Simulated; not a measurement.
**SnPbSe2: how the settings move a single-point run**

How sensitive is a single-point run of SnPbSe2 to its settings? A reference run comes first, then six runs with altered input. The cell is built on a prototype (ordering on rocksalt) and needn't be the phase found in nature.

Program: an electronic-structure code. Level of theory: reference: DFT, r2SCAN, plane waves, PAW. These are calculated values, not measurements.

1 further run of the same task is left out (for a known fault of the program).

**1. Starting point**

It takes space group R-3m (No. 166, trigonal). Conventional cell: a = 4.313 Å, b = 4.313 Å, c = 21.142 Å, α = 90.00°, β = 90.00°, γ = 120.00°. Around Sn (site symmetry -3m) lie 6 Se at 3.02 Å. Pb (site symmetry -3m) has 6 Se at 3.08 Å as nearest neighbours. Around Se (site symmetry 3m) lie 3 Sn at 3.02 Å and 3 Pb at 3.08 Å.

As a file:

```xyz
4
Lattice="2.1565 1.2451 7.0475 -2.1565 1.2451 7.0475 0.0000 -2.4901 7.0475" Properties=species:S:1:pos:R:3 pbc="T T T"
Sn    2.1565    1.2451    7.0475
Pb    0.0000    0.0000   10.5712
Se    0.0000    0.0000    5.3420
Se    0.0000    0.0000   15.8004
```

**2. The reference run**

input.yaml

```yaml
crystal:
  lattice:
    - [2.1564975612, 1.2450544474, 7.0474587459]
    - [-2.1564975612, 1.2450544474, 7.0474587459]
    - [0.0, -2.4901088949, 7.0474587459]
  atoms:
    - { symbol: Sn, position: [1.0, 0.0, 0.0] }
    - { symbol: Pb, position: [0.5, 0.5, 0.5] }
    - { symbol: Se, position: [0.2526657272, 0.2526657272, 0.2526657272] }
    - { symbol: Se, position: [0.7473342728, 0.7473342728, 0.7473342728] }
kpoints:
  mp_grid: { grid: [6, 6, 6] }
hamiltonian:
  xc: r2scan
scf:
  occupations: { method: fermi_dirac, width: 0.02 }
  n_extra_bands: 5
output:
  forces: true
  stress: true
  eigenvalues: true
```

Launch:

```bash
$ dft run input.yaml --threads 4 --pin off --max-ram 3686MiB --backend cpu --events-out ev --progress --plain --runs-dir out
```

**3. Changed: dispersion rvv10**

Edit input.yaml of step 2 so:

```diff
@@ -14,2 +14,3 @@
   xc: r2scan
+  dispersion: rvv10
 scf:
```

**4. Changing settings: occupations.method gaussian, occupations.width 0.2**

Edit input.yaml of step 2 so:

```diff
@@ -15,3 +15,3 @@
 scf:
-  occupations: { method: fermi_dirac, width: 0.02 }
+  occupations: { method: gaussian, width: 0.2 }
   n_extra_bands: 5
```

**5. Variant: dispersion d3bj**

Edit input.yaml of step 2 so:

```diff
@@ -14,2 +14,3 @@
   xc: r2scan
+  dispersion: d3bj
 scf:
```

**6. Changed: preconditioner none**

Edit input.yaml of step 2 so:

```diff
@@ -17,2 +17,3 @@
   n_extra_bands: 5
+  mixing: { preconditioner: none }
 output:
```

**7. Changing settings: preconditioner resta**

Edit input.yaml of step 2 so:

```diff
@@ -17,2 +17,3 @@
   n_extra_bands: 5
+  mixing: { preconditioner: resta }
 output:
```

**8. Changed: xc_grid 3**

Edit input.yaml of step 2 so:

```diff
@@ -21 +21,3 @@
   eigenvalues: true
+basis:
+  xc_grid: 3
```

**Question.** What will these runs give? Wanted: for each run, ending; energy change; pressure; gap; force.

**Answer**, as computed:

```
                                                  run     ending                                     energy change  pressure (GPa)  gap (eV)  force (eV/Å)  cycles   time
                                            reference  converged                                                 0             0.0      0.09          0.00       7  4.8 s
                                  1: dispersion rvv10  converged    +1.95 eV/atom (offset of the dispersion model)            -1.0      0.06          0.01       6  6.3 s
2: occupations.method gaussian, occupations.width 0.2  converged                               -0.2 meV/atom (σ→0)            -0.1      0.09          0.00       8  5.2 s
                                   3: dispersion d3bj  converged  -167.2 meV/atom (offset of the dispersion model)            -1.0      0.09          0.00       7  4.9 s
                               4: preconditioner none  converged                                      0.0 meV/atom             0.0      0.09          0.00       7  4.9 s
                              5: preconditioner resta  converged                                      0.0 meV/atom             0.0      0.09          0.00       7  4.8 s
                                         6: xc_grid 3  converged                                      0.0 meV/atom             0.0      0.09          0.00       7  4.5 s
```

Residual by cycle in the longest SCF loop of each run; runs are numbered as in the table. The quantity is the density residual dr2, in eV.

```
cycle  reference    run 1    run 2    run 3    run 4    run 5    run 6
    1     0.0412   0.0274   0.0397   0.0412   0.0412   0.0412   0.0412
    2    0.00735  0.00988   0.0135  0.00735  0.00239  0.00735  0.00735
    3     6.9e-4   3.8e-4  0.00208   6.9e-4   6.9e-4   6.9e-4   6.9e-4
    4     5.0e-5   4.5e-5   1.1e-4   5.0e-5   2.8e-4   5.0e-5   5.0e-5
    5     4.4e-6   6.8e-7   1.7e-5   4.4e-6   6.2e-5   4.4e-6   4.4e-6
    6     1.8e-7   9.2e-8   1.8e-6   1.8e-7   1.7e-6   1.8e-7   1.8e-7
    7     1.5e-8        -   3.4e-7   1.5e-8   9.3e-8   1.5e-8   1.5e-8
    8          -        -   2.7e-8        -        -        -        -
```

What this shows: The pressure spans -1.0 to 0.0 GPa over the reference and the converged variants. The gap spans 0.06 to 0.09 eV over the reference and the converged variants. The gap of the reference lacks spin-orbit coupling, though the cell holds Pb.

Time and hardware: 7 timed runs behind this (inputs of 4 atoms) took 4.5 to 6.3 s of wall time each (median 4.9 s), on 4 threads of Arm Neoverse V2. Of these: r2SCAN single point, 4.8 s. The hosts were shared, and the program was a development build.
